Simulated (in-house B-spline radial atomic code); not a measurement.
# Cn³⁺: excited configurations

Aim: the energies of several excited configurations of Cn³⁺ above a reference configuration, each from its own self-consistent run.

Method: scalar-relativistic (spin-free one-electron X2C) HSE06, spin-polarised, spherical density, exact exchange averaged over the configuration, Fermi nucleus, basis-set limit. Code: in-house B-spline radial atomic code version 1.

### 1 The system

```
element       : copernicium (Z = 112)
charge        : +3
electrons     : 109
configuration : [Rn] 5f14 6d7 7s2
Hamiltonian   : scalar-relativistic (X2C)
nucleus       : Fermi, rms radius 6.072 fm
```

Outer shells as boxes (Hund's rule):

[Rn] 5f14 6d7 7s2
```
[Rn] core
5f [↑↓][↑↓][↑↓][↑↓][↑↓][↑↓][↑↓]
6d [↑↓][↑↓][↑ ][↑ ][↑ ]
7s [↑↓]
```

Where spins are not typed, each open shell is filled with up spins first.

The configuration is taken from the isoelectronic series, and need not be the lowest at this charge.

### 2 The reference configuration

The run's settings:

```ini
Z = 112
electrons = 109.0
configuration = [Rn] 5f14 6d7 7s2
hamiltonian = x2c
method = hse06
spin_polarised = True
nucleus = fermi
rms_radius = 6.071585889341805
mass_number = 285
atomic_mass = 285.177227
speed_of_light = 137.035999084
exact_exchange = averaged over the configuration
```

The run is started by

```
$ python run_scf.py task.json out
```

One command runs all members of the session, one after another, from task.json.

Main fields of the result record, rounded:

```text
{
  "status": "converged",
  "scf [iteration, energy, orbital gradient]": [
    [1, -47011.6634885, 3.25],
    [2, -47020.6641442, 0.327],
    [3, -47021.7296266, 0.129],
    [4, -47021.8338665, 0.0515],
    [5, -47021.8434906, 0.0127],
    [6, -47021.8452113, 0.00183],
    [7, -47021.8452612, 0.000224],
    [8, -47021.8452629, 4.29e-05],
    [9, -47021.845263, 4.13e-06],
    [10, -47021.845263, 3.54e-07]
  ],
  "energy [hartree]": {"total": -47021.845263, "kinetic": 67111.8069391, "nuclear": -130162.300567, "coulomb": 16744.6408362, "exact_exchange": -173.653064168, "xc": -542.339406891},
  "orbitals [hartree, bohr; first row names the columns]": [
    ["name", "occ", "eps", "<r>", "<r^2>", "<1/r>", "r_max"],
    ["1s up", 1.0, -7029.3279, 0.0087504, 0.00011695, 233.98, 0.0041152],
    ["1s down", 1.0, -7029.3281, 0.0087504, 0.00011695, 233.98, 0.0041152],
    ["2s up", 1.0, -1432.3341, 0.039911, 0.0019687, 58.615, 0.034006],
    ["2s down", 1.0, -1432.3279, 0.039911, 0.0019686, 58.615, 0.034006],
    ["2p up", 3.0, -1095.7967, 0.040305, 0.0020215, 32.903, 0.030566],
    ["2p down", 3.0, -1095.7904, 0.040305, 0.0020215, 32.903, 0.030566],
    ["3s up", 1.0, -385.72775, 0.10665, 0.01321, 19.544, 0.0995],
    ["3s down", 1.0, -385.72549, 0.10665, 0.01321, 19.544, 0.0995],
    ["3p up", 3.0, -295.55098, 0.11532, 0.015585, 12.911, 0.10679],
    ["3p down", 3.0, -295.5486, 0.11532, 0.015585, 12.911, 0.10679],
    ["3d up", 5.0, -233.23839, 0.10815, 0.013669, 11.079, 0.089297],
    ["3d down", 5.0, -233.2334, 0.10815, 0.01367, 11.079, 0.089299],
    ["4s up", 1.0, -111.47329, 0.22919, 0.059551, 8.012, 0.22102],
    ["4s down", 1.0, -111.4676, 0.22919, 0.059552, 8.0117, 0.22102],
    ["4p up", 3.0, -82.066168, 0.25501, 0.074074, 5.809, 0.24498],
    ["4p down", 3.0, -82.061275, 0.25501, 0.074073, 5.8089, 0.24498],
    ["4d up", 5.0, -58.650881, 0.26603, 0.08142, 5.0241, 0.24997],
    ["4d down", 5.0, -58.644136, 0.26603, 0.081421, 5.0239, 0.24998],
    ["5s up", 1.0, -29.954566, 0.45469, 0.23144, 3.5846, 0.44107],
    ["5s down", 1.0, -29.940357, 0.45473, 0.23149, 3.5845, 0.44106],
    ["5p up", 3.0, -20.114163, 0.52109, 0.3049, 2.7277, 0.50051],
    ["5p down", 3.0, -20.101414, 0.52119, 0.305, 2.7269, 0.50058],
    ["4f up", 7.0, -38.075761, 0.25293, 0.073718, 4.6263, 0.21057],
    ["4f down", 7.0, -38.071014, 0.25292, 0.073712, 4.6264, 0.21057],
    ["5d up", 5.0, -11.654288, 0.59313, 0.39848, 2.2744, 0.55492],
    ["5d down", 5.0, -11.641525, 0.59314, 0.39842, 2.2738, 0.55511],
    ["6s up", 1.0, -6.5313047, 0.93271, 0.96927, 1.5534, 0.87708],
    ["6s down", 1.0, -6.4807586, 0.9281, 0.95959, 1.5641, 0.87488],
    ["6p up", 3.0, -3.8341859, 1.1483, 1.4738, 1.1567, 1.0531],
    ["6p down", 3.0, -3.7372849, 1.1418, 1.4581, 1.1663, 1.048],
    ["5f up", 7.0, -4.1951536, 0.7102, 0.58614, 1.8261, 0.61385],
    ["5f down", 7.0, -4.1775345, 0.70739, 0.58073, 1.8316, 0.61364],
    ["6d up", 5.0, -1.6450402, 1.5626, 2.7656, 0.82128, 1.3523],
    ["6d down", 2.0, -1.5619891, 1.5759, 2.8221, 0.81666, 1.3514],
    ["7s up", 1.0, -1.494338, 2.1055, 4.9303, 0.62678, 1.9272],
    ["7s down", 1.0, -1.4328992, 2.141, 5.0962, 0.61146, 1.9461]
  ],
  "sum_r [bohr^k]": {"-1": 1264.777, "1": 54.34859, "2": 57.35114}
}
```

Run time: 2.2 s. Hardware: 1 thread, shared host.

### 3 [Xe] 4f14 5d9 5f14 6s2 6p6 6d8 7s2

The settings differ from step 2 so:

```diff
@@ -2,3 +2,3 @@
 electrons = 109.0
-configuration = [Rn] 5f14 6d7 7s2
+configuration = [Xe] 4f14 5d9 5f14 6s2 6p6 6d8 7s2
 hamiltonian = x2c
```

Result record:

```text
{
  "status": "converged",
  "scf [iteration, energy, orbital gradient]": [
    [1, -47000.1885054, 3.24],
    [2, -47009.7984144, 0.32],
    [3, -47011.6024643, 0.14],
    [4, -47011.7331258, 0.0532],
    [5, -47011.7447498, 0.0151],
    [6, -47011.7469747, 0.0021],
    [7, -47011.7470342, 0.000293],
    [8, -47011.7470371, 3.26e-05],
    [9, -47011.7470371, 3.35e-06],
    [10, -47011.7470371, 3.13e-07]
  ],
  "energy [hartree]": {"total": -47011.7470371, "kinetic": 67102.5913175, "nuclear": -130100.725159, "coulomb": 16701.1459928, "exact_exchange": -173.100709968, "xc": -541.65847843},
  "orbitals [hartree, bohr; first row names the columns]": [
    ["name", "occ", "eps", "<r>"],
    ["1s up", 1.0, -7029.8899, 0.0087504],
    ["1s down", 1.0, -7029.8897, 0.0087504],
    ["2s up", 1.0, -1432.9061, 0.03991],
    ["2s down", 1.0, -1432.8853, 0.03991],
    ["2p up", 3.0, -1096.3687, 0.040304],
    ["2p down", 3.0, -1096.3472, 0.040304],
    ["3s up", 1.0, -386.24984, 0.10665],
    ["3s down", 1.0, -386.24003, 0.10664],
    ["3p up", 3.0, -296.07033, 0.11532],
    ["3p down", 3.0, -296.05983, 0.11532],
    ["3d up", 5.0, -233.76466, 0.10814],
    ["3d down", 5.0, -233.74565, 0.10814],
    ["4s up", 1.0, -111.96979, 0.22916],
    ["4s down", 1.0, -111.94752, 0.22918],
    ["4p up", 3.0, -82.55641, 0.25497],
    ["4p down", 3.0, -82.537489, 0.25497],
    ["4d up", 5.0, -59.14009, 0.26597],
    ["4d down", 5.0, -59.114856, 0.26604],
    ["5s up", 1.0, -30.40455, 0.45416],
    ["5s down", 1.0, -30.330321, 0.45397],
    ["5p up", 3.0, -20.536048, 0.51979],
    ["5p down", 3.0, -20.444718, 0.51983],
    ["4f up", 7.0, -38.564436, 0.25284],
    ["4f down", 7.0, -38.545528, 0.2528],
    ["5d up", 5.0, -12.038305, 0.58996],
    ["5d down", 4.0, -11.973396, 0.58993],
    ["5f up", 7.0, -4.5177559, 0.69867],
    ["5f down", 7.0, -4.4517896, 0.69888],
    ["6s up", 1.0, -6.7330465, 0.92292],
    ["6s down", 1.0, -6.6776565, 0.92128],
    ["6p up", 3.0, -3.9609701, 1.1312],
    ["6p down", 3.0, -3.8854602, 1.1288],
    ["6d up", 5.0, -1.6980155, 1.528],
    ["6d down", 3.0, -1.6378929, 1.5394],
    ["7s up", 1.0, -1.5116608, 2.0817],
    ["7s down", 1.0, -1.469521, 2.1069]
  ],
  "sum_r [bohr^k]": {"-1": 1264.231, "1": 54.7038, "2": 57.9353},
  "energy_minus_base [hartree]": 10.0982259
}
```

Wall time 2.1 s (1 thread, shared host).

energy_minus_base is the energy less that of the reference run.

### 4 Run with [Rn] 5f14 6d7 7s1 7f1

The settings differ from step 3 so:

```diff
@@ -2,3 +2,3 @@
 electrons = 109.0
-configuration = [Xe] 4f14 5d9 5f14 6s2 6p6 6d8 7s2
+configuration = [Rn] 5f14 6d7 7s1 7f1
 hamiltonian = x2c
```

Result record:

```text
{
  "status": "converged",
  "scf [iteration, energy, orbital gradient]": [
    [1, -47010.1959803, 3.25],
    [2, -47019.5826299, 0.327],
    [3, -47020.5416532, 0.129],
    [4, -47020.6409768, 0.0515],
    [5, -47020.6519523, 0.0126],
    [6, -47020.6534022, 0.00167],
    [7, -47020.65343, 0.000163],
    [8, -47020.6534306, 3.56e-05],
    [9, -47020.6534306, 4.51e-06],
    [10, -47020.6534306, 3.68e-07]
  ],
  "energy [hartree]": {"total": -47020.6534306, "kinetic": 67109.2841111, "nuclear": -130130.838296, "coulomb": 16716.6539834, "exact_exchange": -173.604547389, "xc": -542.148682138},
  "orbitals [hartree, bohr; first row names the columns]": [
    ["name", "occ", "eps", "<r>"],
    ["1s up", 1.0, -7029.5984, 0.0087504],
    ["1s down", 1.0, -7029.5956, 0.0087504],
    ["2s up", 1.0, -1432.597, 0.039911],
    ["2s down", 1.0, -1432.5892, 0.039911],
    ["2p up", 3.0, -1096.059, 0.040305],
    ["2p down", 3.0, -1096.052, 0.040305],
    ["3s up", 1.0, -385.98861, 0.10665],
    ["3s down", 1.0, -385.98481, 0.10665],
    ["3p up", 3.0, -295.81168, 0.11532],
    ["3p down", 3.0, -295.80842, 0.11532],
    ["3d up", 5.0, -233.49894, 0.10815],
    ["3d down", 5.0, -233.49319, 0.10815],
    ["4s up", 1.0, -111.73401, 0.22919],
    ["4s down", 1.0, -111.72631, 0.22919],
    ["4p up", 3.0, -82.326749, 0.25501],
    ["4p down", 3.0, -82.320577, 0.255],
    ["4d up", 5.0, -58.91142, 0.26603],
    ["4d down", 5.0, -58.903458, 0.26603],
    ["5s up", 1.0, -30.214974, 0.45468],
    ["5s down", 1.0, -30.197206, 0.45474],
    ["5p up", 3.0, -20.374232, 0.52108],
    ["5p down", 3.0, -20.358998, 0.52114],
    ["4f up", 7.0, -38.336203, 0.25293],
    ["4f down", 7.0, -38.33037, 0.25292],
    ["5d up", 5.0, -11.913952, 0.59308],
    ["5d down", 5.0, -11.898432, 0.59307],
    ["6s up", 1.0, -6.7891578, 0.93257],
    ["6s down", 1.0, -6.7293005, 0.92812],
    ["6p up", 3.0, -4.0909667, 1.1472],
    ["6p down", 3.0, -3.9819968, 1.137],
    ["5f up", 7.0, -4.4539239, 0.71002],
    ["5f down", 7.0, -4.4330893, 0.70696],
    ["6d up", 5.0, -1.891543, 1.5436],
    ["6d down", 2.0, -1.7808468, 1.544],
    ["7s up", 1.0, -1.7120312, 2.0561],
    ["7f up", 1.0, -0.33720139, 6.5365]
  ],
  "sum_r [bohr^k]": {"-1": 1264.49, "1": 58.51337, "2": 99.48612},
  "energy_minus_base [hartree]": 1.19183234
}
```

It took 2.2 s on 1 thread, shared host.

[end of part 1 of 2]
